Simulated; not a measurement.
**AgBr2 (element-swapped structure): how the settings move a single-point run**

How sensitive is a single-point run of AgBr2 (element-swapped structure) to its settings? A reference run comes first, then four runs with altered input.

Computed with an electronic-structure code (reference: DFT PBE, plane waves, PAW, scalar-relativistic, no spin polarisation, unless a step's input says otherwise).

## (1) The starting structure

The structure is cubic, space group Fd-3m (No. 227). Conventional cell: a = 8.257 Å, b = 8.257 Å, c = 8.257 Å, α = 90.00°, β = 90.00°, γ = 90.00°. Ag (site symmetry -43m) has 12 Br at 3.42 Å and 4 Ag at 3.58 Å as nearest neighbours. Around Br (site symmetry -3m) lie 6 Br at 2.92 Å and 6 Ag at 3.42 Å.

Coordinates:

```
CELL_PARAMETERS angstrom
0.00000 4.12826 4.12826
4.12826 0.00000 4.12826
4.12826 4.12826 0.00000
ATOMIC_POSITIONS crystal
Ag 0.00000 0.00000 0.00000
Ag 0.25000 0.25000 0.25000
Br 0.62500 0.62500 0.62500
Br 0.12500 0.62500 0.62500
Br 0.62500 0.62500 0.12500
Br 0.62500 0.12500 0.62500
```

## (2) The reference run

input.yaml

```yaml
crystal:
  lattice:
    - [0.0, 4.128263, 4.128263]
    - [4.128263, 0.0, 4.128263]
    - [4.128263, 4.128263, 0.0]
  atoms:
    - { symbol: Ag, position: [0.0, 0.0, 0.0] }
    - { symbol: Ag, position: [0.25, 0.25, 0.25] }
    - { symbol: Br, position: [0.625, 0.625, 0.625] }
    - { symbol: Br, position: [0.125, 0.625, 0.625] }
    - { symbol: Br, position: [0.625, 0.625, 0.125] }
    - { symbol: Br, position: [0.625, 0.125, 0.625] }
  symmetry: { tolerance: 0.0003 }
kpoints:
  mp_grid: { grid: [4, 4, 4], shift: [0, 0, 0] }
magnetization:
  spin_polarized: false
scf:
  occupations: { method: fermi_dirac }
hamiltonian:
  pseudopotentials: { kind: paw }
  xc: pbe
basis:
  ecutwfc: 420
output:
  forces: true
  stress: true
  eigenvalues: true
  write_density: true
  write_potential: true
  elf: true
  volumetric_format: npy
```

The run is started by

```console
dft run input.yaml --threads 1 --pin off --max-ram 2560MiB --backend cpu --events-out ev --progress --plain --runs-dir out
```

What it wrote, shortened:

```text
Warning: RAYON_NUM_THREADS=1 ignored (pool sized by the plan → 1); use --threads N
[...]
Pseudopotentials: kind: paw
Pseudopotential: Ag, paw, valence charge 19, recommended cutoff 420 eV (normal), Ag.paw
Pseudopotential: Br, paw, valence charge 7, recommended cutoff 420 eV (normal), Br.paw
Functional definition: PBE
[...]
Crystal: 6 atoms, lattice volume = 140.712 Å³
Basis set: ecut = 420 eV, 2733 PW (Γ), exchange–correlation on 80×80×80 points (8 copies of the dense FFT grid, shifted against one another)
Bands: 40, of which v1, the nominal top of the filled ones, is band 33 counted from 1 (32 counted from 0)
Symmetry: 48 space group operations
Space group: Fd-3m (ITA 227), of the structure as read, at distance tolerance 1.6e-3 Å
k-points: 8 of 64
[...]
SCF iter   1: F=—  HF=-26309.753792 eV  |F-HF|=—  |Δ(HF+E_count)|=         —  Δρ=4.27e-3  dr2=5.72e-2  ethr=1.77e-3  ⟨swp⟩=8.6  Hψ=1411  notcnv=0
[...]
SCF iter   6: F=-26309.740741 eV  HF=-26309.740741 eV  |F-HF|=7.51e-8  |Δ(HF+E_count)|=   1.12e-6  Δρ=9.12e-6  dr2=8.72e-8  ethr=1.52e-10  ⟨swp⟩=10.6  Hψ=2781  notcnv=0
[...]
SCF converged after 6 iterations
Free energy (F): -26309.740741 eV
[...]
E sigma→0 (E₀):  -26309.708863 eV
Entropy (-TS):   -0.063757 eV (-10.626 meV/atom)
Fermi energy:    8.466116 eV
[...]
--- Forces (eV/Å), atoms counted from 1 ---
  atom   1  Ag     0.00000000     0.00000000     0.00000000
  atom   2  Ag     0.00000000    -0.00000000    -0.00000000
  atom   3  Br     0.00000000    -0.00000000    -0.00000000
  atom   4  Br     0.00000000    -0.00000000     0.00000000
  atom   5  Br     0.00000000    -0.00000000    -0.00000000
  atom   6  Br     0.00000000    -0.00000000     0.00000000
[...]
--- Stress (GPa, compression-positive) ---
        8.198820      -0.000000       0.000000
       -0.000000       8.198820       0.000000
        0.000000       0.000000       8.198820
  P = ⅓ Tr σ = 8.1988 GPa (81.988 kbar)
--- Band table (eV; the first three rows and the last of 8) ---
[...]
```

It took 3.2 s on 1 thread of Arm Neoverse V2, shared host; peak memory 0.36 GiB.

## (3) Changed: pseudopotentials.source jth, xc_grid 4

input.yaml, as its differences from that of step 2:

```diff
@@ -20,3 +20,3 @@
 hamiltonian:
-  pseudopotentials: { kind: paw }
+  pseudopotentials: { kind: paw, source: jth }
   xc: pbe
@@ -24,2 +24,3 @@
   ecutwfc: 420
+  xc_grid: 4
 output:
@@ -28,5 +29 @@
   eigenvalues: true
-  write_density: true
-  write_potential: true
-  elf: true
-  volumetric_format: npy
```

The run is started by

```console
dft run input.yaml --threads 1 --pin off --max-ram 2560MiB --backend cpu --events-out ev --progress --plain --runs-dir out
```

What it wrote, shortened:

```text
Warning: basis.ecutwfc = 420 eV is below the records' recommended 1380 eV, and the density's cutoff is lower with it unless basis.ecutrho_ratio is high enough to keep the records' density cutoff: compare with a run at a higher cutoff
Warning: <dir> the checks of this Ag dataset prove no rule for summing its radial tables, as where they were carried onto another mesh than they were made on, and Gregory's rule is taken, under which a leading mesh point left out moves its sums only by what lay on the interval it spanned. [...]
Warning: <dir> the checks of this Br dataset prove no rule for summing its radial tables, as where they were carried onto another mesh than they were made on, and Gregory's rule is taken, under which a leading mesh point left out moves its sums only by what lay on the interval it spanned. [...]
Warning: RAYON_NUM_THREADS=1 ignored (pool sized by the plan → 1); use --threads N
[...]
[... 1 set-up line as earlier in the session ...]
Pseudopotential: Ag, paw, valence charge 11, recommended cutoff 1380 eV (normal), Ag.paw
Pseudopotential: Br, paw, valence charge 7, recommended cutoff 300 eV (normal), Br.paw
[... 1 set-up line as earlier in the session ...]
[...]
Crystal: 6 atoms, lattice volume = 140.712 Å³
Basis set: ecut = 420 eV, 2733 PW (Γ), exchange–correlation on 192×192×192 points (64 copies of the dense FFT grid, shifted against one another)
Bands: 31, of which v1, the nominal top of the filled ones, is band 25 counted from 1 (24 counted from 0)
[... 2 set-up lines as earlier in the session ...]
k-points: 8 of 64
[...]
SCF iter   1: F=—  HF=-20789.302028 eV  |F-HF|=—  |Δ(HF+E_count)|=         —  Δρ=4.07e-2  dr2=5.88e0  ethr=3.10e-3  ⟨swp⟩=8.2  Hψ=1352  notcnv=0
[...]
SCF iter   8: F=-20787.829956 eV  HF=-20787.829956 eV  |F-HF|=1.08e-8  |Δ(HF+E_count)|=   3.85e-8  Δρ=4.38e-6  dr2=2.71e-8  ethr=2.00e-10  ⟨swp⟩=6.8  Hψ=1147  notcnv=0
[...]
SCF converged after 8 iterations
Free energy (F): -20787.829956 eV
[...]
E sigma→0 (E₀):  -20787.798312 eV
Entropy (-TS):   -0.063288 eV (-10.548 meV/atom)
Fermi energy:    7.480037 eV
[...]
--- Forces (eV/Å), atoms counted from 1 ---
  atom   1  Ag     0.00000000    -0.00000000    -0.00000000
  atom   2  Ag    -0.00000000    -0.00000000    -0.00000000
  atom   3  Br     0.00000000    -0.00000000    -0.00000000
  atom   4  Br     0.00000000    -0.00000000     0.00000000
  atom   5  Br     0.00000000    -0.00000000     0.00000000
  atom   6  Br     0.00000000    -0.00000000     0.00000000
[...]
--- Stress (GPa, compression-positive) ---
        8.130912      -0.000000       0.000000
       -0.000000       8.130912       0.000000
        0.000000       0.000000       8.130912
  P = ⅓ Tr σ = 8.1309 GPa (81.309 kbar)
--- Band table (eV; the first three rows and the last of 8) ---
[...]
```

Wall time 3.4 s (1 thread of Arm Neoverse V2, shared host); peak memory 0.63 GiB.

Total energies don't compare across a change of potentials; pressure, gap, moments and forces, where computed, barely move. The cutoff is far under what these potentials recommend, so these values carry a basis error that can be large.

## (4) Changed: mixing.algorithm anderson, mixing.beta 0.1, mixing.ndim 4

input.yaml, as its differences from that of step 2:

```diff
@@ -19,2 +19,3 @@
   occupations: { method: fermi_dirac }
+  mixing: { algorithm: anderson, beta: 0.1, ndim: 4 }
 hamiltonian:
```

The run is started by

```console
dft run input.yaml --threads 1 --pin off --max-ram 2560MiB --backend cpu --events-out ev --progress --plain --runs-dir out
```

What it wrote, shortened:

```text
Warning: RAYON_NUM_THREADS=1 ignored (pool sized by the plan → 1); use --threads N
[...]
[... 4 set-up lines as earlier in the session ...]
[...]
Crystal: 6 atoms, lattice volume = 140.712 Å³
Basis set: ecut = 420 eV, 2733 PW (Γ), exchange–correlation on 80×80×80 points (8 copies of the dense FFT grid, shifted against one another)
Bands: 40, of which v1, the nominal top of the filled ones, is band 33 counted from 1 (32 counted from 0)
[... 2 set-up lines as earlier in the session ...]
k-points: 8 of 64
[...]
SCF iter   1: F=—  HF=-26309.753792 eV  |F-HF|=—  |Δ(HF+E_count)|=         —  Δρ=4.27e-3  dr2=5.72e-2  ethr=1.77e-3  ⟨swp⟩=8.6  Hψ=1411  notcnv=0
[...]
SCF converged after 14 iterations
Stability not checked: this state was not tested for a lower state beside it, because the mixer in use, unlike msr1, does not test its closes by its own steps (another_mixer; see scf.mixing.algorithm and scf.lower_state_search)
Free energy (F): -26309.740741 eV
[...]
E sigma→0 (E₀):  -26309.708862 eV
Entropy (-TS):   -0.063759 eV (-10.626 meV/atom)
Fermi energy:    8.466150 eV
[...]
--- Forces (eV/Å), atoms counted from 1 ---
  atom   1  Ag     0.00000000     0.00000000    -0.00000000
  atom   2  Ag    -0.00000000    -0.00000000     0.00000000
  atom   3  Br     0.00000000    -0.00000000     0.00000000
  atom   4  Br     0.00000000     0.00000000    -0.00000000
  atom   5  Br     0.00000000    -0.00000000    -0.00000000
  atom   6  Br     0.00000000    -0.00000000    -0.00000000
[...]
--- Stress (GPa, compression-positive) ---
        8.198902      -0.000000       0.000000
       -0.000000       8.198902      -0.000000
        0.000000      -0.000000       8.198902
  P = ⅓ Tr σ = 8.1989 GPa (81.989 kbar)
--- Band table (eV; the first three rows and the last of 8) ---
[...]
```

Run time: 3.6 s. Hardware: 1 thread of Arm Neoverse V2, shared host; peak memory 0.36 GiB.

Same state: the changed mixing leaves the energy within 0.5 meV/atom. Cost: 14 SCF cycles against 6.

## (5) Variant: mp_grid.grid [2, 2, 2], occupations.method gaussian, occupations.width 0.1

input.yaml, as its differences from that of step 2:

```diff
@@ -14,3 +14,3 @@
 kpoints:
-  mp_grid: { grid: [4, 4, 4], shift: [0, 0, 0] }
+  mp_grid: { grid: [2, 2, 2], shift: [0, 0, 0] }
 magnetization:
@@ -18,3 +18,3 @@
 scf:
-  occupations: { method: fermi_dirac }
+  occupations: { method: gaussian, width: 0.1 }
 hamiltonian:
@@ -28,5 +28 @@
   eigenvalues: true
-  write_density: true
-  write_potential: true
-  elf: true
-  volumetric_format: npy
```

The run is started by

```console
dft run input.yaml --threads 1 --pin off --max-ram 2560MiB --backend cpu --events-out ev --progress --plain --runs-dir out
```

What it wrote:

```text
Warning: RAYON_NUM_THREADS=1 ignored (pool sized by the plan → 1); use --threads N
Engine: dft, aarch64-unknown-linux-gnu
[... 4 set-up lines as earlier in the session ...]
  parameter kappa = 0.804
  parameter beta = 0.06672455060314922
  exchange = pbe_x(kappa = kappa, mu = beta*pi^2/3)
  correlation = pbe_c(beta = beta)
Crystal: 6 atoms, lattice volume = 140.712 Å³
Basis set: ecut = 420 eV, 2733 PW (Γ), exchange–correlation on 80×80×80 points (8 copies of the dense FFT grid, shifted against one another)
Bands: 40, of which v1, the nominal top of the filled ones, is band 33 counted from 1 (32 counted from 0)
[... 2 set-up lines as earlier in the session ...]
k-points: 3 of 8
Non-local potential: Ag, projectors of the file, l = 0: 3, l = 1: 2, l = 2: 2, l = 3: 1
Non-local potential: Br, projectors of the file, l = 0: 2, l = 1: 2, l = 2: 2
PAW form: soft (Blöchl's): semilocal exchange-correlation on the pseudo side does not see the compensation charge
PAW one-centre angular grid: Ag, 590 points (default); XC on 64 Gauss nodes
PAW one-centre angular grid: Br, 110 points (default); XC on 64 Gauss nodes
Initial density: superposition of atomic densities (neutral atoms: chi_scale 0, normalization atom), corrected by the library's trained network
Initial wavefunctions: pseudopotential atomic-orbital guess
Functional: x = pbe(κ = 0.804, μ = 0.2195149727645171), c = pbe(β = 0.06672455060314922)
SCF iter   1: F=—  HF=-26309.696916 eV  |F-HF|=—  |Δ(HF+E_count)|=         —  Δρ=7.62e-3  dr2=2.62e-1  ethr=1.77e-3  ⟨swp⟩=9.3  Hψ=527  notcnv=0
preconditioner: auto → Resta (q_TF=auto, 2.405 Å⁻¹)  ε∞=7.4  [insulator: Δε(μ)=0.190 eV  Ē_g=8.777 eV  σ=0.100 eV  W_gap=0.72  n_scr=26 (ndim 8)  ℏωp=22.1 eV  f_vac=0.000  D(μ)=11.69/eV (n_scr^D=136)  ε∞_Penn≈7.4]
SCF iter   2: F=—  HF=-26309.678658 eV  |F-HF|=—  |Δ(HF+E_count)|=   1.83e-2  Δρ=2.75e-3  dr2=3.69e-2  ethr=3.97e-4  ⟨swp⟩=1.0  Hψ=144  notcnv=0
SCF iter   3: F=—  HF=-26309.676477 eV  |F-HF|=—  |Δ(HF+E_count)|=   2.18e-3  Δρ=6.13e-4  dr2=3.46e-4  ethr=5.59e-5  ⟨swp⟩=1.7  Hψ=126  notcnv=0
SCF iter   4: F=—  HF=-26309.676739 eV  |F-HF|=—  |Δ(HF+E_count)|=   2.62e-4  Δρ=2.71e-4  dr2=1.01e-4  ethr=5.25e-7  ⟨swp⟩=3.0  Hψ=235  notcnv=0
SCF iter   5: F=—  HF=-26309.676735 eV  |F-HF|=—  |Δ(HF+E_count)|=   3.99e-6  Δρ=1.06e-4  dr2=3.89e-5  ethr=1.54e-7  ⟨swp⟩=2.0  Hψ=188  notcnv=0
SCF iter   6: F=—  HF=-26309.676709 eV  |F-HF|=—  |Δ(HF+E_count)|=   2.60e-5  Δρ=6.09e-5  dr2=1.83e-5  ethr=5.89e-8  ⟨swp⟩=1.3  Hψ=117  notcnv=0
SCF iter   7: F=—  HF=-26309.676707 eV  |F-HF|=—  |Δ(HF+E_count)|=   1.20e-6  Δρ=2.11e-5  dr2=2.21e-6  ethr=2.77e-8  ⟨swp⟩=1.0  Hψ=116  notcnv=0
SCF iter   8: F=-26309.676707 eV  HF=-26309.676707 eV  |F-HF|=3.96e-8  |Δ(HF+E_count)|=   1.64e-7  Δρ=3.03e-6  dr2=4.74e-8  ethr=1.52e-10  ⟨swp⟩=10.0  Hψ=550  notcnv=0
SCF 1 converged in 8 iterations: F = -26309.676707 eV  dr2 = 4.74e-8
SCF converged after 8 iterations
Free energy (F): -26309.676707 eV
Harris-Foulkes:  -26309.676707 eV  (|F-HF|=3.96e-8)
Internal energy: -26309.607184 eV  (E = F + TS)
E sigma→0 (E₀):  -26309.641946 eV
Entropy (-TS):   -0.069523 eV (-11.587 meV/atom)
Fermi energy:    8.671333 eV
--- Per-component energies (eV) ---
  E_band       = -733.508116
  E_kinetic    = 1592.396623
  E_local      = -7203.723761  (includes V_loc(G=0)·N_el)
  E_nonlocal   = 450.664434
  E_hartree    = 3092.015861
  E_xc         = -1420.673964
  E_vxc        = -875.074575  (∫ρ·V_xc dr)
  E_paw        = -16799.098286  (= ΣΔE_a)
  E_vpaw       = -881.811203  (= ΣTr[D̂ρ^β])
  E_aug_tail   = 0.000641  (compensation charges beyond the density's cutoff)
  E_ewald      = -6021.188732
  E_smearing   = -0.069523  (= −TS)
  E_closure    = -0.000000  (closes the sum)
  Σ components = -26309.676707   (vs F -26309.676707, Δ=0.00e0)
--- Forces (eV/Å), atoms counted from 1 ---
  atom   1  Ag    -0.00000000     0.00000000     0.00000000
  atom   2  Ag    -0.00000000     0.00000000    -0.00000000
  atom   3  Br    -0.00000000     0.00000000     0.00000000
  atom   4  Br     0.00000000     0.00000000     0.00000000
  atom   5  Br     0.00000000    -0.00000000    -0.00000000
  atom   6  Br     0.00000000    -0.00000000     0.00000000
  max |Σ_I F_I| component: 2.78e-17 eV/Å
--- Stress (GPa, compression-positive) ---
        7.802819       0.000000      -0.000000
        0.000000       7.802819       0.000000
       -0.000000      -0.000000       7.802819
  P = ⅓ Tr σ = 7.8028 GPa (78.028 kbar)
--- Band table (eV) ---
  k-point 0: bands = ["-82.6946", "-82.6943", "-46.2192", "-46.2192", "-46.2192", "-46.2161", "-46.2161", "-46.2161", "-8.7865", "-6.2774", "-6.2774", "-6.2774", "0.5813", "2.6877", "2.6877", "2.6877", "3.4026", "3.4026", "4.7144", "4.7144", "4.7144", "5.0375", "5.0375", "5.3144", "5.3144", "5.3144", "5.7358", "5.7358", "6.6082", "7.9676", "7.9676", "7.9676", "8.8456", "8.8456", "8.8456", "11.1965", "11.1965", "11.1965", "11.4356", "16.0273"]
  k-point 1: bands = ["-82.6945", "-82.6944", "-46.2194", "-46.2194", "-46.2188", "-46.2165", "-46.2160", "-46.2160", "-8.2944", "-7.1657", "-6.3110", "-6.3110", "1.5718", "3.1753", "3.1753", "3.8560", "4.2646", "4.2646", "4.4327", "4.4327", "4.6349", "4.9711", "4.9711", "5.0103", "5.0840", "5.0937", "5.0937", "5.8448", "5.8448", "5.9089", "5.9089", "7.9965", "8.6680", "8.7737", "8.7737", "9.6019", "12.7423", "13.3693", "13.3693", "15.5487"]
  k-point 2: bands = ["-82.6944", "-82.6944", "-46.2195", "-46.2195", "-46.2177", "-46.2177", "-46.2158", "-46.2158", "-7.7658", "-7.7658", "-6.3447", "-6.3447", "2.4226", "2.4226", "4.3270", "4.3270", "4.3694", "4.3694", "4.4536", "4.4536", "4.7666", "4.7666", "4.8930", "4.8930", "4.9711", "4.9711", "5.0881", "5.0881", "5.7361", "5.7361", "6.2095", "6.2095", "8.5863", "8.5863", "9.8368", "9.8368", "13.5202", "13.5202", "14.1470", "14.1470"]
```

Wall time 1.2 s (1 thread of Arm Neoverse V2, shared host); peak memory 0.33 GiB.

Changing the k-point mesh and smearing moves the energy by +11.2 meV/atom (σ→0 values), and the pressure goes from 8.2 to 7.8 GPa. More than one kind of setting changed, and this run alone doesn't tell their shares apart. The variant is not converged in its settings.

## (6) Changed: occupations.method methfessel_paxton, occupations.width 0.01, xc_grid 2

input.yaml, as its differences from that of step 2:

```diff
@@ -18,3 +18,3 @@
 scf:
-  occupations: { method: fermi_dirac }
+  occupations: { method: methfessel_paxton, width: 0.01 }
 hamiltonian:
@@ -24,2 +24,3 @@
   ecutwfc: 420
+  xc_grid: 2
 output:
@@ -28,5 +29 @@
   eigenvalues: true
-  write_density: true
-  write_potential: true
-  elf: true
-  volumetric_format: npy
```

The run is started by

```console
dft run input.yaml --threads 1 --pin off --max-ram 2560MiB --backend cpu --events-out ev --progress --plain --runs-dir out
```

What it wrote, shortened:

```text
Warning: RAYON_NUM_THREADS=1 ignored (pool sized by the plan → 1); use --threads N
[...]
[... 4 set-up lines as earlier in the session ...]
[...]
Crystal: 6 atoms, lattice volume = 140.712 Å³
Basis set: ecut = 420 eV, 2733 PW (Γ), exchange–correlation on 80×80×80 points (8 copies of the dense FFT grid, shifted against one another)
Bands: 40, of which v1, the nominal top of the filled ones, is band 33 counted from 1 (32 counted from 0)
[... 2 set-up lines as earlier in the session ...]
k-points: 8 of 64
[...]
SCF iter   1: F=—  HF=-26309.720321 eV  |F-HF|=—  |Δ(HF+E_count)|=         —  Δρ=3.21e-3  dr2=2.24e-2  ethr=1.77e-3  ⟨swp⟩=8.5  Hψ=1416  notcnv=0
[...]
SCF converged after 8 iterations
Stability not checked: this state was not tested for a lower state beside it, because cold or Methfessel-Paxton smearing, or corrected tetrahedra, fill the levels in a way that the test cannot read (fill_not_monotonic; see scf.lower_state_search)
Free energy (F): -26309.715502 eV
[...]
E sigma→0 (E₀):  -26309.715458 eV
Entropy (-TS):   -0.000176 eV (-0.029 meV/atom)
Fermi energy:    8.590032 eV
[...]
--- Forces (eV/Å), atoms counted from 1 ---
  atom   1  Ag     0.00000000     0.00000000    -0.00000000
  atom   2  Ag    -0.00000000     0.00000000     0.00000000
  atom   3  Br    -0.00000000    -0.00000000     0.00000000
  atom   4  Br     0.00000000    -0.00000000     0.00000000
  atom   5  Br    -0.00000000    -0.00000000     0.00000000
  atom   6  Br    -0.00000000    -0.00000000    -0.00000000
[...]
--- Stress (GPa, compression-positive) ---
        7.945556      -0.000000      -0.000000
        0.000000       7.945556       0.000000
        0.000000       0.000000       7.945556
  P = ⅓ Tr σ = 7.9456 GPa (79.456 kbar)
--- Band table (eV; the first three rows and the last of 8) ---
[...]
```

Run time: 2.2 s. Hardware: 1 thread of Arm Neoverse V2, shared host; peak memory 0.36 GiB.

Changing the smearing moves the energy by -1.1 meV/atom (σ→0 values).

## (7) All runs together

| run | ending | energy change | pressure (GPa) | gap (eV) | force (eV/Å) | cycles | time |
| --- | --- | --- | --- | --- | --- | --- | --- |
| reference | converged | 0 | 8.2 | 0.00 | 0.00 | 6 | 3.2 s |
| 1: pseudopotentials.source jth, xc_grid 4 | converged | not comparable | 8.1 | 0.00 | 0.00 | 8 | 3.4 s |
| 2: mixing.algorithm anderson, mixing.beta 0.1, mixing.ndim 4 | converged | 0.0 meV/atom | 8.2 | 0.00 | 0.00 | 14 | 3.6 s |
| 3: mp_grid.grid [2, 2, 2], occupations.method gaussian, occupations.width 0.1 | converged | +11.2 meV/atom (σ→0) | 7.8 | 0.00 | 0.00 | 8 | 1.2 s |
| 4: occupations.method methfessel_paxton, occupations.width 0.01, xc_grid 2 | converged | -1.1 meV/atom (σ→0) | 7.9 | 0.00 | 0.00 | 8 | 2.2 s |

Times don't compare one to one where runs were asked for different outputs or read a saved state (see the inputs); cycles may leave out searches for a lower state.

Residual by cycle in the longest SCF loop of each run; runs are numbered as in the table. The quantity is the density residual dr2, in eV.

| cycle | reference | run 1 | run 2 | run 3 | run 4 |
| --- | --- | --- | --- | --- | --- |
| 1 | 0.0572 | 5.88 | 0.0572 | 0.262 | 0.0224 |
| 2 | 0.0152 | 0.801 | 0.0471 | 0.0369 | 0.0135 |
| 3 | 4.4e-4 | 0.106 | 0.00287 | 3.5e-4 | 0.00285 |
| 5 | 8.1e-6 | 1.4e-4 | 2.7e-4 | 3.9e-5 | 3.2e-4 |
| 6 | 8.7e-8 | 1.4e-5 | 3.2e-4 | 1.8e-5 | 1.1e-5 |
| 7 | - | 4.1e-7 | 1.1e-5 | 2.2e-6 | 2.7e-7 |
| 8 | - | 2.7e-8 | 6.9e-6 | 4.7e-8 | 2.1e-8 |
| 9 | - | - | 4.8e-6 | - | - |
| 10 | - | - | 4.6e-7 | - | - |
| 12 | - | - | 2.3e-7 | - | - |
| 13 | - | - | 1.6e-7 | - | - |
| 14 | - | - | 4.2e-8 | - | - |

**Reading.** 

The reference has limits of its own: its mesh is coarse for a cell with so small a gap or none; the structure is made up and not relaxed.
